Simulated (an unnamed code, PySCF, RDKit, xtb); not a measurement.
# SnGeSiH6: from the formula to a structure, part 2 of 2

Given the formula SnGeSiH6 and nothing else, which arrangement of the atoms is the most stable in the gas at 298.15 K, and what are its properties?

xtb, the unnamed code and PySCF; isolated molecules. Earlier steps stand in the parts before.

### Step 10. The final energy

Single points at CCSD(T)/def2-SVP + MP2/def2-TZVPP - MP2/def2-SVP on the refined geometries decide the order.

c801a, CCSD(T)/def2-SVP:

input.yaml reads:

```yaml
crystal:
  periodic: [false, false, false]
  atoms:
    - symbol: Ge
      position_ang: [2.995618, -1.324329, -0.056007]
    - symbol: Si
      position_ang: [-0.554510, -1.191516, 0.714156]
    - symbol: Sn
      position_ang: [1.616839, -1.199398, 2.242393]
    - symbol: H
      position_ang: [-1.833156, -1.514045, 1.425363]
    - symbol: H
      position_ang: [-0.668094, 0.223642, 0.217561]
    - symbol: H
      position_ang: [-0.461486, -2.075128, -0.493942]
    - symbol: H
      position_ang: [4.460828, -0.852334, 0.039892]
    - symbol: H
      position_ang: [2.350583, -0.597842, -1.255120]
    - symbol: H
      position_ang: [3.043420, -2.824285, -0.435735]
basis:
  gaussian: {orbitals: def2-SVP}
correlation: {method: ccsd_t, frozen_orbitals: {H: 0, Sn: 4, Ge: 9, Si: 5}}
```

The run is started by

```
$ dft run input.yaml --threads 2 --pin off --max-ram 4350MiB --events-out events.jsonl --progress --plain --runs-dir runs
```

Output (excerpt; [...] marks lines left out):

```text
Warning: RAYON_NUM_THREADS=2 ignored (pool sized by the plan → 2); use --threads N
Functional definition: HF
  name "HF"
[...]
1133 factors; integrals over basis functions are off by at most 1.4e-3 eV
[...]
mean field -70226.21240318 eV, -2580.7657047803 hartree, gradient 3.9e-6 eV, S^2 0.000000; 0 other end points of the search recorded, 0 dependent functions left out; unrestricted orbitals would lower it
18 core orbitals not correlated: weight in the atoms' cores, before any rotation towards them, 1.000 or more for the frozen orbitals, at most 0.000 for the correlated occupied ones
reference -70226.21240318 eV, -2580.7657047803 hartree; 19, 19 occupied and 69, 69 virtual orbitals, 1133 factors
second order -11.75862402 eV of doubles, -0.00000000 eV of singles
cycle   1  -12.47925363 eV  change   -7.2e-1 eV  update   1.0e-1
[...]
cycle   9  -13.09560364 eV  change   -1.5e-5 eV  update   2.5e-5
perturbative correction -0.39498708 eV, -0.0145155073 hartree
Total energy: -70239.70299389 eV, -2581.2614748448 hartree
```

Run time: 12 s. Hardware: 2 threads of AMD EPYC 7R43 (Zen 3), shared host.

### Step 11. c801a at MP2/def2-TZVPP

input.yaml reads:

```yaml
crystal:
  periodic: [false, false, false]
  atoms:
    - {symbol: Ge, position_ang: [2.995618, -1.324329, -0.056007]}
    - {symbol: Si, position_ang: [-0.554510, -1.191516, 0.714156]}
    - {symbol: Sn, position_ang: [1.616839, -1.199398, 2.242393]}
    - {symbol: H, position_ang: [-1.833156, -1.514045, 1.425363]}
    - {symbol: H, position_ang: [-0.668094, 0.223642, 0.217561]}
    - {symbol: H, position_ang: [-0.461486, -2.075128, -0.493942]}
    - {symbol: H, position_ang: [4.460828, -0.852334, 0.039892]}
    - {symbol: H, position_ang: [2.350583, -0.597842, -1.255120]}
    - {symbol: H, position_ang: [3.043420, -2.824285, -0.435735]}
basis:
  gaussian: {orbitals: def2-TZVPP}
total_charge: 0
correlation: {method: mp2, frozen_orbitals: {H: 0, Sn: 4, Ge: 9, Si: 5}}
```

The run is started by

```
$ dft run input.yaml --threads 2 --pin off --max-ram 4350MiB --events-out events.jsonl --progress --plain --runs-dir runs
```

Output (excerpt; [...] marks lines left out):

```text
Warning: RAYON_NUM_THREADS=2 ignored (pool sized by the plan → 2); use --threads N
[... 2 set-up lines as earlier in the session ...]
[...]
1487 factors; integrals over basis functions are off by at most 9.8e-4 eV
[...]
mean field -70236.35974394 eV, -2581.1386126752 hartree, gradient 9.1e-6 eV, S^2 0.000000; 0 other end points of the search recorded, 0 dependent functions left out; unrestricted orbitals would lower it
[...]
18 core orbitals not correlated: weight in the atoms' cores, before any rotation towards them, 1.000 or more for the frozen orbitals, at most 0.000 for the correlated occupied ones
reference -70236.35974394 eV, -2581.1386126752 hartree; 19, 19 occupied and 187, 187 virtual orbitals, 1487 factors
second order -19.13310587 eV of doubles, -0.00000000 eV of singles
Total energy: -70255.49284981 eV, -2581.8417413470 hartree
```

Wall time 7.8 s (2 threads of AMD EPYC 7R43 (Zen 3), shared host); peak memory 0.6 GiB.

### Step 12. c099a at CCSD(T)/def2-SVP

input.yaml reads:

```yaml
crystal:
  periodic: [false, false, false]
  atoms:
    - {symbol: Ge, position_ang: [2.053011, -1.487773, 0.931632]}
    - {symbol: Si, position_ang: [-0.244299, -1.338280, 0.286748]}
    - {symbol: Sn, position_ang: [3.596489, -1.678932, -1.247944]}
    - {symbol: H, position_ang: [-1.158277, -1.352166, 1.470788]}
    - {symbol: H, position_ang: [-0.609552, -2.490611, -0.596110]}
    - {symbol: H, position_ang: [-0.472092, -0.076438, -0.482214]}
    - {symbol: H, position_ang: [2.343308, -0.220210, 1.767818]}
    - {symbol: H, position_ang: [2.176863, -2.689042, 1.895271]}
    - {symbol: H, position_ang: [3.183989, 0.019355, -1.597379]}
basis:
  gaussian: {orbitals: def2-SVP}
correlation: {method: ccsd_t, frozen_orbitals: {H: 0, Sn: 4, Ge: 9, Si: 5}}
```

The run is started by

```
$ dft run input.yaml --threads 2 --pin off --max-ram 4350MiB --events-out events.jsonl --progress --plain --runs-dir runs
```

Output (excerpt; [...] marks lines left out):

```text
Warning: RAYON_NUM_THREADS=2 ignored (pool sized by the plan → 2); use --threads N
[... 2 set-up lines as earlier in the session ...]
[...]
1129 factors; integrals over basis functions are off by at most 1.3e-3 eV
[...]
mean field -70226.15325837 eV, -2580.7635312489 hartree, gradient 3.9e-6 eV, S^2 0.000000; 0 other end points of the search recorded, 0 dependent functions left out; unrestricted orbitals would lower it
18 core orbitals not correlated: weight in the atoms' cores, before any rotation towards them, 1.000 or more for the frozen orbitals, at most 0.000 for the correlated occupied ones
reference -70226.15325837 eV, -2580.7635312489 hartree; 19, 19 occupied and 69, 69 virtual orbitals, 1129 factors
second order -11.74882557 eV of doubles, -0.00000000 eV of singles
cycle   1  -12.46405957 eV  change   -7.2e-1 eV  update   1.0e-1
[...]
cycle  10  -13.08683361 eV  change    2.7e-5 eV  update   3.4e-5
perturbative correction -0.39109116 eV, -0.0143723350 hartree
Total energy: -70239.63118314 eV, -2581.2588358483 hartree
```

Run time: 12 s. Hardware: 2 threads of AMD EPYC 7R43 (Zen 3), shared host.

For c801a, c099a the log finds that unrestricted Hartree-Fock orbitals lie lower, a sign to watch the closed-shell reference there.

### Step 13. Free energies and the winner

Energies in kcal/mol from c801a; G adds the thermal terms to the CCSD(T)/def2-SVP + MP2/def2-TZVPP - MP2/def2-SVP energy.

```
label                    SMILES     spin  r2SCAN-D4/def2-SVP, relaxed  HF/def2-SVP  MP2/def2-SVP  CCSD(T)/def2-SVP + MP2/def2-TZVPP - MP2/def2-SVP    G  share at equilibrium     T1
c801a          [SiH3][Sn][GeH3]  singlet                          0.0          0.0           0.0                                               0.0  0.0                73.2 %  0.011
c099a         [SiH3][GeH2][SnH]  singlet                          1.7          1.4           1.6                                               1.3  0.6                26.8 %  0.011
c746a  [H]1[GeH2][SiH2][SnH]1 ‡  singlet                          2.4         13.3           6.2                                               4.1  5.2               < 0.1 %  0.012
```

‡ marks the bonded skeleton alone, with all bonds drawn single: no Lewis structure was assigned that passes a check against the bond lengths.

Lowest found: c801a, `[SiH3][Sn][GeH3]`, a singlet of point group C1. Bond lengths: Ge1–Sn3 2.683 Å, Si2–Sn3 2.655 Å, Si2–H4 1.498 Å, Si2–H5 1.504 Å, Si2–H6 1.500 Å, Ge1–H7 1.542 Å, Ge1–H8 1.543 Å, Ge1–H9 1.548 Å. Some angles: Ge1–Sn3–Si2 85.8°, Sn3–Ge1–H7 114.9°, Sn3–Ge1–H8 115.4°, Sn3–Ge1–H9 105.7°, Sn3–Si2–H4 115.1°, Sn3–Si2–H5 104.7°, Sn3–Si2–H6 114.3°, H7–Ge1–H8 107.5°, H7–Ge1–H9 106.4°, H8–Ge1–H9 106.2°.

```xyz
9

Ge    2.9956   -1.3243   -0.0560
Si   -0.5545   -1.1915    0.7142
Sn    1.6168   -1.1994    2.2424
H    -1.8332   -1.5140    1.4254
H    -0.6681    0.2236    0.2176
H    -0.4615   -2.0751   -0.4939
H     4.4608   -0.8523    0.0399
H     2.3506   -0.5978   -1.2551
H     3.0434   -2.8243   -0.4357
```

### Step 14. Density, orbitals and dipole (PBE0/def2-TZVPD)

input.yaml reads:

```yaml
crystal:
  periodic: [false, false, false]
  atoms:
    - {symbol: Ge, position_ang: [2.995618, -1.324329, -0.056007]}
    - {symbol: Si, position_ang: [-0.554510, -1.191516, 0.714156]}
    - {symbol: Sn, position_ang: [1.616839, -1.199398, 2.242393]}
    - {symbol: H, position_ang: [-1.833156, -1.514045, 1.425363]}
    - {symbol: H, position_ang: [-0.668094, 0.223642, 0.217561]}
    - {symbol: H, position_ang: [-0.461486, -2.075128, -0.493942]}
    - {symbol: H, position_ang: [4.460828, -0.852334, 0.039892]}
    - {symbol: H, position_ang: [2.350583, -0.597842, -1.255120]}
    - {symbol: H, position_ang: [3.043420, -2.824285, -0.435735]}
basis:
  gaussian:
    orbitals: def2-TZVPD
hamiltonian:
  xc: {name: PBE0}
output: {forces: true, orbitals: {seedname: orbitals}}
```

The run is started by

```
$ dft run input.yaml --threads 2 --pin off --max-ram 4350MiB --events-out events.jsonl --progress --plain --runs-dir runs
```

Output (excerpt; [...] marks lines left out):

```text
Warning: RAYON_NUM_THREADS=2 ignored (pool sized by the plan → 2); use --threads N
Functional definition: PBE0
  name "PBE0"
[...]
1516 factors; their error is unknown
[...]
mean field -70314.56708431 eV, -2584.0126794229 hartree, gradient 2.5e-5 eV, S^2 0.000000; 0 other end points of the search recorded, 0 dependent functions left out
[...]
reference -70314.56712417 eV, -2584.0126808878 hartree; 37, 37 occupied and 170, 170 virtual orbitals, 1516 factors
[...]
Atom 4 at    -0.668094     0.223642     0.217561 Å, force     0.005127    -0.126754     0.052108 eV/Å
Atom 5 at    -0.461486    -2.075128    -0.493942 Å, force    -0.007940     0.070212     0.122346 eV/Å
Atom 6 at     4.460828    -0.852334     0.039892 Å, force     0.012315     0.017575     0.012249 eV/Å
Atom 7 at     2.350583    -0.597842    -1.255120 Å, force    -0.007486     0.020908     0.005765 eV/Å
Atom 8 at     3.043420    -2.824285    -0.435735 Å, force     0.000401    -0.015409     0.010753 eV/Å
Dipole moment:     0.037531     0.007887     0.283670 e Å
```

It took 9.3 s on 2 threads of AMD EPYC 7R43 (Zen 3), shared host; peak memory 0.69 GiB.

### Step 15. Frequencies after a tight-binding relaxation (GFN2-xTB)

start.xyz reads:

```xyz
9
c801a
Ge     2.995618    -1.324329    -0.056007
Si    -0.554510    -1.191516     0.714156
Sn     1.616839    -1.199398     2.242393
H     -1.833156    -1.514045     1.425363
H     -0.668094     0.223642     0.217561
H     -0.461486    -2.075128    -0.493942
H      4.460828    -0.852334     0.039892
H      2.350583    -0.597842    -1.255120
H      3.043420    -2.824285    -0.435735
```

The run is started by

```
$ xtb start.xyz --gfn 2 --ohess tight
```

Output (excerpt; [...] marks lines left out):

```text
[...]
         ::                     SUMMARY                     ::
         :::::::::::::::::::::::::::::::::::::::::::::::::::::
         :: total energy              -8.820698564318 Eh    ::
         :: gradient norm              0.000636455193 Eh/a0 ::
         :: HOMO-LUMO gap              1.722444113541 eV    ::
         ::.................................................::
         :: SCC energy                -8.866631231828 Eh    ::
         :: -> isotropic ES            0.008443483702 Eh    ::
         :: -> anisotropic ES          0.006210069745 Eh    ::
         :: -> anisotropic XC          0.001334768335 Eh    ::
         :: -> dispersion             -0.006562408104 Eh    ::
         :: repulsion energy           0.045932667510 Eh    ::
         :: add. restraining           0.000000000000 Eh    ::
         :: total charge               0.000000000000 e     ::
         :::::::::::::::::::::::::::::::::::::::::::::::::::::
[...]
          | TOTAL ENERGY               -8.820698564313 Eh   |
          | TOTAL ENTHALPY             -8.767968982294 Eh   |
          | TOTAL FREE ENERGY          -8.812523769934 Eh   |
          | GRADIENT NORM               0.000636394653 Eh/α |
[...]
```

### Step 16. Electronic excitations (TD-PBE0/def2-SVPD)

An in-house driver calls PySCF's response routines at TD-PBE0/def2-SVPD; it has no typed input.

Output:

```text
coarse grid: 36688 points
cycle   1  E = -2580.1183099974  dE = -2.016e+01  |g| = 3.014e+00  |ddm| = 9.928e+00
cycle   2  E = -2517.2636455985  dE =  6.285e+01  |g| = 7.769e+00  |ddm| = 4.870e+01
cycle   3  E = -2583.3207235480  dE = -6.606e+01  |g| = 1.094e+00  |ddm| = 4.828e+01
cycle   4  E = -2583.2479403092  dE =  7.278e-02  |g| = 9.687e-01  |ddm| = 2.283e+00
cycle   5  E = -2583.5822304512  dE = -3.343e-01  |g| = 3.935e-01  |ddm| = 1.198e+00
cycle   6  E = -2583.6402223325  dE = -5.799e-02  |g| = 1.255e-01  |ddm| = 1.077e+00
cycle   7  E = -2583.6466911335  dE = -6.469e-03  |g| = 2.855e-02  |ddm| = 3.174e-01
cycle   8  E = -2583.6469492420  dE = -2.581e-04  |g| = 1.363e-02  |ddm| = 6.404e-02
cycle   9  E = -2583.6469958748  dE = -4.663e-05  |g| = 2.024e-03  |ddm| = 2.730e-02
cycle  10  E = -2583.6469973123  dE = -1.438e-06  |g| = 4.574e-04  |ddm| = 5.766e-03
final grid: 71240 points
cycle  11  E = -2583.6469513423  dE = -6.514e-08  |g| = 4.416e-04  |ddm| = 3.416e-03
cycle  12  E = -2583.6469513479  dE = -5.657e-09  |g| = 4.604e-04  |ddm| = 1.436e-03
cycle  13  E = -2583.6469514015  dE = -5.362e-08  |g| = 4.531e-05  |ddm| = 6.727e-04
cycle  14  E = -2583.6469514019  dE = -3.556e-10  |g| = 4.911e-06  |ddm| = 6.312e-05
converged SCF energy = -2583.6469514019

Static polarisability (au): isotropic 120.788, principal 87.291 129.338 145.736

Singlet excitations
state   eV       nm        f      main configurations
  1   1.8688    663.4   0.00339   H->L 1.00
  2   2.4026    516.0   0.00006   H-1->L 1.00
  3   4.9266    251.7   0.00064   H-2->L 0.99
  4   5.0186    247.0   0.03412   H-3->L 0.49, H->L+1 0.47
  5   5.1420    241.1   0.08352   H-3->L 0.47, H->L+1 0.38
  6   5.2833    234.7   0.10510   H->L+2 0.78, H-4->L 0.13
  7   5.4027    229.5   0.00231   H-5->L 0.84, H-4->L 0.12
  8   5.4324    228.2   0.01755   H-4->L 0.60, H-1->L+1 0.16, H-5->L 0.14

Triplet excitations (Tamm-Dancoff, eV): 1.1087 1.9075 4.1399
```

The roots found:

```
excited state  energy (eV)  strength
            1        1.869    0.0034
            2        2.403    0.0001
            3        4.927    0.0006
            4        5.019    0.0341
            5        5.142    0.0835
            6        5.283    0.1051
            7        5.403    0.0023
            8        5.432    0.0175
```

### Step 17. The cation at the same geometry (PBE0/def2-TZVPD)

Changes to input.yaml since step 14:

```diff
@@ -13,6 +13,5 @@
 basis:
-  gaussian:
-    orbitals: def2-TZVPD
-hamiltonian:
-  xc: {name: PBE0}
-output: {forces: true, orbitals: {seedname: orbitals}}
+  gaussian: {orbitals: def2-TZVPD}
+total_charge: 1
+magnetization: {spin_polarized: true, initial_magnetization: 1}
+hamiltonian: {xc: {name: PBE0}}
```

The run is started by

```
$ dft run input.yaml --threads 2 --pin off --max-ram 4350MiB --events-out events.jsonl --progress --plain --runs-dir runs
```

Output (excerpt; [...] marks lines left out):

```text
Warning: RAYON_NUM_THREADS=2 ignored (pool sized by the plan → 2); use --threads N
[... 2 set-up lines as earlier in the session ...]
[...]
1516 factors; their error is unknown
[...]
mean field -70306.40513357 eV, -2583.7127332657 hartree, gradient 3.6e-5 eV, S^2 0.755450; 4 other end points of the search recorded, 0 dependent functions left out
reference -70306.40517535 eV, -2583.7127348010 hartree; 37, 36 occupied and 170, 171 virtual orbitals, 1516 factors
Total energy: -70306.40517535 eV, -2583.7127348010 hartree
```

Wall time 23 s (2 threads of AMD EPYC 7R43 (Zen 3), shared host); peak memory 0.89 GiB.

Difference from the parent: 8.16 eV.

### Step 18. The anion at the same geometry (PBE0/def2-TZVPD)

Changes to input.yaml since step 17:

```diff
@@ -13,5 +13,11 @@
 basis:
-  gaussian: {orbitals: def2-TZVPD}
-total_charge: 1
-magnetization: {spin_polarized: true, initial_magnetization: 1}
-hamiltonian: {xc: {name: PBE0}}
+  gaussian:
+    orbitals: def2-TZVPD
+total_charge: -1
+magnetization:
+  spin_polarized: true
+  initial_magnetization: 1
+hamiltonian:
+  xc: pbe0
+scf:
+  lower_state_search: off
```

The run is started by

```
$ dft run input.yaml --threads 2 --pin off --max-ram 4350MiB --events-out events.jsonl --progress --plain --runs-dir runs
```

Output (excerpt; [...] marks lines left out):

```text
Warning: RAYON_NUM_THREADS=2 ignored (pool sized by the plan → 2); use --threads N
[... 2 set-up lines as earlier in the session ...]
[...]
1516 factors; their error is unknown
[...]
mean field -70316.36175173 eV, -2584.0786322344 hartree, gradient 8.9e-6 eV, S^2 0.755120; 0 other end points of the search recorded, 0 dependent functions left out
reference -70316.36179723 eV, -2584.0786339063 hartree; 38, 37 occupied and 169, 170 virtual orbitals, 1516 factors
Total energy: -70316.36179723 eV, -2584.0786339063 hartree
Checks for a lower state left out: stability, starts, cluster_reference, orbital_swaps, neighbouring_geometries, increment
```

Run time: 10 s. Hardware: 2 threads of AMD EPYC 7R43 (Zen 3), shared host; peak memory 0.79 GiB.

Parent less the species with the added electron: 1.79 eV.

### Step 19. The triplet at the same geometry (PBE0/def2-TZVPD)

Changes to input.yaml since step 18:

```diff
@@ -15,9 +15,6 @@
     orbitals: def2-TZVPD
-total_charge: -1
 magnetization:
   spin_polarized: true
-  initial_magnetization: 1
+  initial_magnetization: 2
 hamiltonian:
-  xc: pbe0
-scf:
-  lower_state_search: off
+  xc: {name: PBE0}
```

The run is started by

```
$ dft run input.yaml --threads 2 --pin off --max-ram 4350MiB --events-out events.jsonl --progress --plain --runs-dir runs
```

Output (excerpt; [...] marks lines left out):

```text
Warning: RAYON_NUM_THREADS=2 ignored (pool sized by the plan → 2); use --threads N
[... 2 set-up lines as earlier in the session ...]
[...]
1516 factors; their error is unknown
[...]
mean field -70313.42187137 eV, -2583.9705936239 hartree, gradient 2.0e-5 eV, S^2 2.004621; 2 other end points of the search recorded, 0 dependent functions left out
reference -70313.42191233 eV, -2583.9705951291 hartree; 38, 36 occupied and 169, 171 virtual orbitals, 1516 factors
Total energy: -70313.42191233 eV, -2583.9705951291 hartree
```

Wall time 19 s (2 threads of AMD EPYC 7R43 (Zen 3), shared host); peak memory 0.9 GiB.

It lies 1.15 eV above the singlet.

### Step 20. Outcome

The summary covers parts 1 to 2.

| quantity | value |
| --- | --- |
| lowest structure found | [SiH3][Sn][GeH3], singlet, C1 |
| next finalist | [SiH3][GeH2][SnH], singlet, 0.6 kcal/mol higher in G |
| share at equilibrium, among the finalists | 73.2 % |
| funnel | 41 starts, 36 minima at GFN2-xTB, 18 screening runs, 1 rescued, 6 relaxed, 3 ranked |
| harmonic wavenumbers, lowest and highest (r2SCAN-D4/def2-SVP) | 69 and 2198 cm⁻¹ |
| rotational constants, same geometry | 0.09135, 0.04334, 0.03002 cm⁻¹ |
| dipole moment (PBE0/def2-TZVPD) | 1.37 D |
| HOMO energy (PBE0/def2-TZVPD) | -6.44 eV |
| LUMO energy (PBE0/def2-TZVPD) | -3.35 eV |
| HOMO–LUMO gap (PBE0/def2-TZVPD) | 3.10 eV |
| lowest excitation (TD-PBE0/def2-SVPD) | 1.87 eV (f = 0.003) |
| strongest of the states computed, same level | 5.28 eV (f = 0.105) |
| lowest triplet excitation, same level, Tamm-Dancoff | 1.11 eV |
| vertical ionisation energy | 8.16 eV |
| vertical electron affinity | 1.79 eV |
| vertical triplet less singlet | +1.15 eV |

What this shows: The search ends on `[SiH3][Sn][GeH3]`. Its margin of 0.6 kcal/mol is inside the likely error of CCSD(T)/def2-SVP + MP2/def2-TZVPP - MP2/def2-SVP with harmonic terms (about 1.5 kcal/mol), so the order of the first two is not settled. r2SCAN-D4/def2-SVP, relaxed, HF/def2-SVP and MP2/def2-SVP already put its bonding pattern lowest among the structures in one piece. Spin-orbit coupling, which matters for elements this heavy, is left out. Lowest found is not proven lowest: the search is finite, and each finalist counts with one conformer. Patterns outside the rules of the enumeration were met only by chance.
